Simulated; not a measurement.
# CH5BSiTe: rigid scan of one bond length from a Python script

How does the energy of CH5BSiTe change as one bond is stretched? The task is a rigid scan of one bond length, for CH5BSiTe. SMILES: [TeH][SiH]1BC1.

Program: an electronic-structure code through its Python package. Level of theory: MP2/def2-SVP. These are calculated values, not measurements.

### 1 The structure

Bond lengths: Te1–Si2 2.428 Å, Si2–B3 2.032 Å, Si2–C4 1.813 Å, B3–C4 1.624 Å, Te1–H5 1.769 Å, Si2–H6 1.481 Å, B3–H7 1.180 Å, C4–H8 1.074 Å, C4–H9 1.094 Å. Angles (14 of 16 angles, heavy atoms first): Te1–Si2–B3 105.6°, Te1–Si2–C4 117.5°, B3–Si2–C4 49.6°, Si2–B3–C4 58.2°, Si2–C4–B3 72.3°, Te1–Si2–H6 122.1°, B3–Si2–H6 107.4°, C4–Si2–H6 120.2°, Si2–Te1–H5 91.2°, Si2–B3–H7 152.8°, C4–B3–H7 148.4°, Si2–C4–H8 116.8°, Si2–C4–H9 110.3°, B3–C4–H8 116.8°.

The script reads ch5bsite.xyz:

```xyz
9

Te   -2.26470    0.91950   -0.59350
Si    0.00490    0.65740    0.22780
B     0.19540   -1.31170    0.69330
C     1.02540   -0.63620   -0.52850
H    -2.05810    2.67200   -0.71340
H     0.52000    1.43530    1.37790
H     0.00840   -2.25000    1.38340
H     2.08880   -0.55010   -0.40330
H     0.56860   -0.98240   -1.46090
```

### 2 The script

scan_ch5bsite.py reads:

```python
"""Stretching a bond of CH5BSiTe, the rest held rigid."""

import dft as az
import numpy as np


def main() -> None:
    ch5bsite = az.Crystal.molecule_from_extxyz("ch5bsite.xyz")

    symbols = [site.symbol for site in ch5bsite.cartesian_sites]
    start = np.array([site.position_ang for site in ch5bsite.cartesian_sites])
    axis = (start[8] - start[3]) / np.linalg.norm(start[8] - start[3])
    moving = [8]
    lengths, energies = [0.93, 1.01, 1.09, 1.2, 1.37, 1.64, 1.97, 2.41], []
    for length in lengths:
        xyz = start.copy()
        xyz[moving] += (length - np.linalg.norm(start[8] - start[3])) * axis
        point = az.Crystal.molecule()
        for symbol, xyz in zip(symbols, xyz):
            point = point.atom(symbol, xyz.tolist())
        setup = point.calculation().basis(gaussian="def2-SVP").correlation("MP2")
        data = setup.run(threads=1, pin="off").report
        energies.append(data["free_energy_ev"])
        print(f"r = {length:6.3f} A  E = {energies[-1]:.5f} eV  <S^2> = {abs(data['mean_field']['state']['spin_squared']):.3f}")

    print("energy above the lowest point (eV):", [round(e - min(energies), 3) for e in energies])


if __name__ == "__main__":
    main()
```

### 3 The input behind the calls

The engine receives this input (first run):

```yaml
crystal:
  periodic: [false, false, false]
  atoms:
    - { symbol: Te, position_ang: [-2.2647, 0.9195, -0.5935] }
    - { symbol: Si, position_ang: [0.0049, 0.6574, 0.2278] }
    - { symbol: B, position_ang: [0.1954, -1.3117, 0.6933] }
    - { symbol: C, position_ang: [1.0254, -0.6362, -0.5285] }
    - { symbol: H, position_ang: [-2.0581, 2.672, -0.7134] }
    - { symbol: H, position_ang: [0.52, 1.4353, 1.3779] }
    - { symbol: H, position_ang: [0.0084, -2.25, 1.3834] }
    - { symbol: H, position_ang: [2.0888, -0.5501, -0.4033] }
    - { symbol: H, position_ang: [0.6372491922163086, -0.9303720876854509, -1.3207762985497238] }
basis:
  gaussian:
    orbitals: def2-SVP
correlation:
  method: mp2
```

### 4 Running it

On the command line:

```bash
> python scan_ch5bsite.py
```

The log of the run:

```text
r =  0.930 A  E = -16913.63349 eV  <S^2> = 0.000
r =  1.010 A  E = -16914.17166 eV  <S^2> = 0.000
r =  1.090 A  E = -16914.33948 eV  <S^2> = 0.000
r =  1.200 A  E = -16914.20234 eV  <S^2> = 0.000
r =  1.370 A  E = -16913.57356 eV  <S^2> = 0.000
r =  1.640 A  E = -16912.30518 eV  <S^2> = 0.000
r =  1.970 A  E = -16910.96493 eV  <S^2> = 0.000
r =  2.410 A  E = -16909.84144 eV  <S^2> = 0.000
energy above the lowest point (eV): [0.706, 0.168, 0.0, 0.137, 0.766, 2.034, 3.375, 4.498]
```

Wall time 22 s (1 thread of Arm Neoverse V2, shared host); peak memory 0.29 GiB.

### 5 Inputs of later runs

The engine's inputs for some of the other runs:

Run 3, against run 1:

```diff
@@ -12 +12 @@
-    - { symbol: H, position_ang: [0.6372491922163086, -0.9303720876854509, -1.3207762985497238] }
+    - { symbol: H, position_ang: [0.5704705586191144, -0.9809823393302597, -1.457081898300214] }
```

Run 4, against run 1:

```diff
@@ -12 +12 @@
-    - { symbol: H, position_ang: [0.6372491922163086, -0.9303720876854509, -1.3207762985497238] }
+    - { symbol: H, position_ang: [0.5245602480210434, -1.0157768873360657, -1.550791998128676] }
```

Run 5, against run 1:

```diff
@@ -12 +12 @@
-    - { symbol: H, position_ang: [0.6372491922163086, -0.9303720876854509, -1.3207762985497238] }
+    - { symbol: H, position_ang: [0.4536079498240245, -1.069550279708675, -1.6956166978635718] }
```

Lines on the test bed's own set-up are left out of the output.

### 6 What each run gave

The 8 runs, in the order started:

```tsv
run	distance (Å)	energy from run 3 (eV)	iterations in all	CPU time (s)
1	0.93	0.7060	19	2.3
2	1.01	0.1678	19	2.3
3	1.09	0.0000	19	2.3
4	1.20	0.1371	21	2.4
5	1.37	0.7659	21	2.4
6	1.64	2.0343	23	2.4
7	1.97	3.3745	35	2.9
8	2.41	4.4980	57	4.7
```

### 7 Results

| quantity | value |
| --- | --- |
| runs compared | 8 |
| range of energy | 4.498 eV |
| lowest point, distance (Å) | 1.09 |

In words: The lowest point, at 1.09, lies inside the range. The ends stand 0.706 and 4.5 eV above it. The distance scanned is the script's pair 3, 8. The rest of the molecule is held rigid at a force-field or estimated start geometry, and the basis set is modest; single-reference methods fail as a bond breaks. def2 sets replace the cores of elements past krypton by effective core potentials. The orbitals are restricted, so S² is zero by construction. Toward dissociation an unrestricted state lies under the restricted one, by 1 to 2 eV or more.
